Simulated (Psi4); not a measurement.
# ICl (iodine monochloride): BLYP/def2-QZVP (density fitting, core potential)

Aim: the electrostatic solvation energy at fixed shape (IEF-PCM, toluene) of ICl (iodine monochloride) at BLYP/def2-QZVP (density fitting, core potential), from 2 runs. 

The results are computed with Psi4 1.11.

2 further runs of the same task are left out: 1 that didn't finish, 1 set aside as unsound or not needed.

### Step 1. The molecule

The species is ICl (2 atoms), meant as a singlet with charge 0. As SMILES, `ClI`. Geometry: relaxed at GFN2-xTB.

Bond lengths: Cl1–I2 2.307 Å.

### Step 2. Energy and one-electron properties at BLYP/def2-QZVP (density fitting, core potential)

The input, cli.json:

```json
{
  "schema_name": "qcschema_input",
  "schema_version": 1,
  "molecule": {
    "schema_name": "qcschema_molecule",
    "schema_version": 2,
    "symbols": ["Cl", "I"],
    "geometry": [0.0, 0.0, 0.0, 0.0, 0.0, 4.3586911],
    "molecular_charge": 0,
    "molecular_multiplicity": 1,
    "fix_symmetry": "c1"
  },
  "driver": "energy",
  "model": {
    "method": "blyp",
    "basis": "def2-QZVP"
  },
  "keywords": {
    "reference": "rks",
    "scf_properties": ["MULLIKEN_CHARGES", "MAYER_INDICES"]
  }
}
```

On the command line:

```sh
psi4 --qcschema cli.json -n 1 --memory 1600MB
```

stdout:

```text
Psi4 1.11 release

   => Loading Basis Set <=

    Name: DEF2-QZVP
    Role: ORBITAL
    Keyword: BASIS

    !!!  WARNING: ECP capability is in beta. Please check occupations closely.  !!!

         ---------------------------------------------------------
                                   SCF
                              RKS Reference
                        1 Threads,   1525 MiB Core
         ---------------------------------------------------------

  ==> Geometry <==

    Molecular point group: c1
    Full point group: C_inf_v

    Geometry (in Bohr), charge = 0, multiplicity = 1:

       Center              X                  Y                   Z               Mass
    ------------   -----------------  -----------------  -----------------  -----------------
         CL           0.000000000000     0.000000000000    -3.417100338484    34.968852682000
         I            0.000000000000     0.000000000000     0.941590761516   126.904471900000

  Running in c1 symmetry.

  Rotational constants: A = ************  B =      0.11558  C =      0.11558 [cm^-1]
  Rotational constants: A = ************  B =   3465.13155  C =   3465.13155 [MHz]
  Nuclear repulsion =   97.506336248512781

  Charge       = 0
  Multiplicity = 1
  Electrons    = 42
  Nalpha       = 21
  Nbeta        = 21

  ==> Algorithm <==

  SCF Algorithm Type is DF.
  DIIS enabled.
  MOM disabled.
  Fractional occupation disabled.
  Guess Type is SAD.
  Energy threshold   = 1.00e-06
  Density threshold  = 1.00e-06
  Integral threshold = 1.00e-12

  ==> Primary Basis <==

  Basis Set: DEF2-QZVP
    Blend: DEF2-QZVP
    Number of shells: 44
    Number of basis functions: 152
    Number of Cartesian functions: 190
    Spherical Harmonics?: true
    Max angular momentum: 4

  Core potential: DEF2-QZVP
    Number of shells: 4
    Number of ECP primitives: 29
    Number of ECP core electrons: 28
    Max angular momentum: 3

  ==> DFT Potential <==

   => LibXC <=

    Version 7.1.2

   => Composite Functional: BLYP <=

    BLYP GGA Exchange-Correlation Functional

    Deriv               =              1
    GGA                 =           TRUE
    Meta                =          FALSE

    Exchange Hybrid     =          FALSE
    MP2 Hybrid          =          FALSE

   => Exchange Functionals <=

    1.0000     XC_GGA_X_B88

   => Correlation Functionals <=

    1.0000     XC_GGA_C_LYP

   => LibXC Density Thresholds  <==

    XC_GGA_C_LYP:  1.00E-14
    XC_GGA_X_B88:  1.00E-15

   => Molecular Quadrature <=

    Radial Scheme          =       TREUTLER
    Pruning Scheme         =           NONE
    Nuclear Scheme         =       TREUTLER

    Blocking Scheme        =         OCTREE
    BS radius alpha        =              1
    Pruning alpha          =              1
    Radial Points          =             75
    Spherical Points       =            302
    Total Points           =          42097
    Total Blocks           =            399
    Max Points             =            256
    Max Functions          =            152
    Weights Tolerance      =       1.00E-15

   => Loading Basis Set <=

    Name: (DEF2-QZVP AUX)
    Role: JKFIT
    Keyword: DF_BASIS_SCF

  ==> Integral Setup <==

  DFHelper Memory: AOs need 0.065 GiB; user supplied 0.972 GiB.
  SCF_SUBTYPE=INCORE selected. In-core MEM_DF algorithm will be used.
  Using in-core AOs.

  ==> MemDFJK: Density-Fitted J/K Matrices <==

    J tasked:                   Yes
    K tasked:                    No
    wK tasked:                   No
    Memory [MiB]:               995
    Algorithm:                 Core
    Schwarz Cutoff:           1E-12
    Mask sparsity (%):       1.8006
    Fitting Condition:        1E-10

   => Auxiliary Basis Set <=

  Basis Set: (DEF2-QZVP AUX)
    Blend: DEF2-UNIVERSAL-JKFIT
    Number of shells: 84
    Number of basis functions: 346
    Number of Cartesian functions: 464
    Spherical Harmonics?: true
    Max angular momentum: 5

  Cached 100.0% of DFT collocation blocks in 0.145 [GiB].

  Minimum eigenvalue in the overlap matrix is 5.7117234764E-04.
  Reciprocal condition number of the overlap matrix is 1.0817893141E-04.
    Using symmetric orthogonalization.

  ==> Pre-Iterations <==

  SCF Guess: Superposition of Atomic Densities via on-the-fly atomic UHF (no occupation information).

   -------------------------
    Irrep   Nso     Nmo
   -------------------------
     A        152     152
   -------------------------
    Total     152     152
   -------------------------

  ==> Iterations <==

                           Total Energy        Delta E     RMS |[F,P]|

   @DF-RKS iter SAD:  -755.68354664630783   -7.55684e+02   0.00000e+00
   @DF-RKS iter   1:  -756.66404755048825   -9.80501e-01   1.02873e-02 DIIS/ADIIS
   @DF-RKS iter   2:  -752.78209961285438    3.88195e+00   1.78755e-02 DIIS/ADIIS
   @DF-RKS iter   3:  -757.83802448213294   -5.05592e+00   2.35810e-03 DIIS/ADIIS
   @DF-RKS iter   4:  -757.76374517530508    7.42793e-02   3.17127e-03 DIIS/ADIIS
   @DF-RKS iter   5:  -757.87670043156913   -1.12955e-01   6.84921e-04 DIIS/ADIIS
   @DF-RKS iter   6:  -757.88253272549150   -5.83229e-03   2.26985e-04 DIIS/ADIIS
   @DF-RKS iter   7:  -757.88321459655754   -6.81871e-04   4.51205e-05 DIIS
   @DF-RKS iter   8:  -757.88322564806094   -1.10515e-05   1.61769e-05 DIIS
   @DF-RKS iter   9:  -757.88322673319374   -1.08513e-06   6.69348e-06 DIIS
   @DF-RKS iter  10:  -757.88322746140534   -7.28212e-07   4.45385e-07 DIIS
  Energy and wave function converged.

  ==> Post-Iterations <==

   Electrons on quadrature grid:
      Ntotal   =   41.9999997636 ; deviation = -2.364e-07

    Orbital Energies [Eh]
    ---------------------

    Doubly Occupied:

       1A   -100.749405     2A     -9.198063     3A     -7.031194
       4A     -7.018695     5A     -7.018695     6A     -6.648404
       7A     -4.720009     8A     -4.700878     9A     -4.700878
      10A     -1.854576    11A     -1.848906    12A     -1.848906
      13A     -1.833497    14A     -1.833495    15A     -0.779695
      16A     -0.636521    17A     -0.385143    18A     -0.321327
      19A     -0.321327    20A     -0.236770    21A     -0.236770

    Virtual:

      22A     -0.153933    23A      0.035011    24A      0.079326
      25A      0.095619    26A      0.095619    27A      0.112192
      28A      0.127292    29A      0.127292    30A      0.136581
      31A      0.136581    32A      0.181977    33A      0.181977
      34A      0.257124    35A      0.286089    36A      0.286092
      37A      0.344003    38A      0.361868    39A      0.361868
      40A      0.541627    41A      0.547260    42A      0.547260
      43A      0.555453    44A      0.555454    45A      0.611705
      46A      0.646537    47A      0.646537    48A      0.671976
      49A      0.738414    50A      0.738415    51A      0.740140
      52A      0.740140    53A      0.759567    54A      0.759567
      55A      0.780971    56A      0.915529    57A      1.044981
      58A      1.044981    59A      1.074274    60A      1.074277
      61A      1.121871    62A      1.121871    63A      1.129647
      64A      1.140320    65A      1.140326    66A      1.150325
      67A      1.150325    68A      1.178252    69A      1.240854
      70A      1.240854    71A      1.260903    72A      1.260903
      73A      1.308310    74A      1.308312    75A      1.420385
      76A      1.510235    77A      1.510235    78A      1.749096
      79A      1.749096    80A      1.753513    81A      1.753530
      82A      1.864752    83A      1.864753    84A      1.934647
      85A      1.981873    86A      2.158673    87A      2.158673
      88A      2.162479    89A      2.460816    90A      2.460834
      91A      2.563580    92A      2.563580    93A      2.607373
      94A      2.897177    95A      2.913192    96A      2.913192
      97A      3.044629    98A      3.077772    99A      3.077866
     100A      3.106046   101A      3.106046   102A      3.120885
     103A      3.120885   104A      3.137415   105A      3.137459
     106A      3.153676   107A      3.233630   108A      3.233630
     109A      3.465521   110A      3.484817   111A      3.484817
     112A      3.493669   113A      3.494182   114A      3.529379
     115A      3.529385   116A      3.642052   117A      3.642052
     118A      3.748349   119A      3.748349   120A      3.797882
     121A      3.797882   122A      3.798067   123A      3.880607
     124A      3.880669   125A      4.195765   126A      4.272421
     127A      4.272421   128A      4.909827   129A      8.208942
     130A     10.436265   131A     10.436300   132A     10.497641
     133A     10.497641   134A     10.614173   135A     11.147290
     136A     11.147290   137A     11.149988   138A     11.150066
     139A     11.191237   140A     11.191237   141A     11.337649
     142A     13.873383   143A     28.311219   144A     39.417306
     145A     39.417306   146A     39.476031   147A     41.277069
     148A     41.277069   149A     41.315564   150A     78.169177
     151A     97.578037   152A    523.803554

    Final Occupation by Irrep:
              A
    DOCC [    21 ]
    NA   [    21 ]
    NB   [    21 ]

  @DF-RKS Final Energy:  -757.88322746140534

   => Energetics <=

    Nuclear Repulsion Energy =             97.5063362485127811
    One-Electron Energy =               -1347.3018570438857751
    Two-Electron Energy =                 542.3164063300422413
    DFT Exchange-Correlation Energy =     -50.4041129960745380
    Empirical Dispersion Energy =           0.0000000000000000
    VV10 Nonlocal Energy =                  0.0000000000000000
    Total Energy =                       -757.8832274614053404

Computation Completed

Properties will be evaluated at   0.000000,   0.000000,   0.000000 [a0]

Properties computed using the SCF density matrix

 Multipole Moments:

 ------------------------------------------------------------------------------------
     Multipole            Electronic (a.u.)      Nuclear  (a.u.)        Total (a.u.)
 ------------------------------------------------------------------------------------

 L = 1.  Multiply by 2.5417464519 to convert [e a0] to [Debye]
 Dipole X            :         -0.0000784            0.0000000           -0.0000784
 Dipole Y            :         -0.0000117            0.0000000           -0.0000117
 Dipole Z            :         34.9633379          -34.5509367            0.4124012
 Magnitude           :                                                    0.4124012

 ------------------------------------------------------------------------------------
  Mulliken Charges: (a.u.)
   Center  Symbol    Alpha    Beta     Spin     Total
       1    CL     8.60917  8.60917  0.00000 -0.21835
       2     I    12.39083 12.39083  0.00000  0.21835

   Total alpha = 21.00000, Total beta = 21.00000, Total charge =  0.00000

  Mayer Bond Indices:

  Irrep: 1 Size: 2 x 2

                 1                   2

    1     0.00000000000000     1.09093121239061
    2     1.09093121239061     0.00000000000000

  Atomic Valences:

 #  #
 Irrep: 1
      1:    1.090931212390615
      2:    1.090931212390615

	total time  =          3 seconds =       0.05 minutes

    Psi4 run time: 0:00:02.78
```

The result, in JSON:

```text
{
 "driver": "energy",
 "model": {
  "method": "blyp",
  "basis": "def2-QZVP"
 },
 "success": true,
 "return_result": -757.8832274614053,
 "properties": {
  "calcinfo_nbasis": 152,
  "calcinfo_nmo": 152,
  "calcinfo_nalpha": 21,
  "calcinfo_nbeta": 21,
  "calcinfo_natom": 2,
  "nuclear_repulsion_energy": 97.50633624851278,
  "return_energy": -757.8832274614053,
  "scf_one_electron_energy": -1347.3018570438858,
  "scf_two_electron_energy": 542.3164063300422,
  "scf_xc_energy": -50.40411299607454,
  "scf_dipole_moment": [-7.842690141493054e-05, -1.1673350345350942e-05, 0.4124012084753943],
  "scf_total_energy": -757.8832274614053,
  "scf_iterations": 10
 }
}
```

It took 3.6 s on 1 thread of Intel Xeon 6975P-C (Granite Rapids), shared host; peak memory 0.45 GiB.

Atomic charges (e):

| atom | Mulliken |
| --- | --- |
| Cl1 | -0.218 |
| I2 | +0.218 |

(Continued in part 2 of 2.)
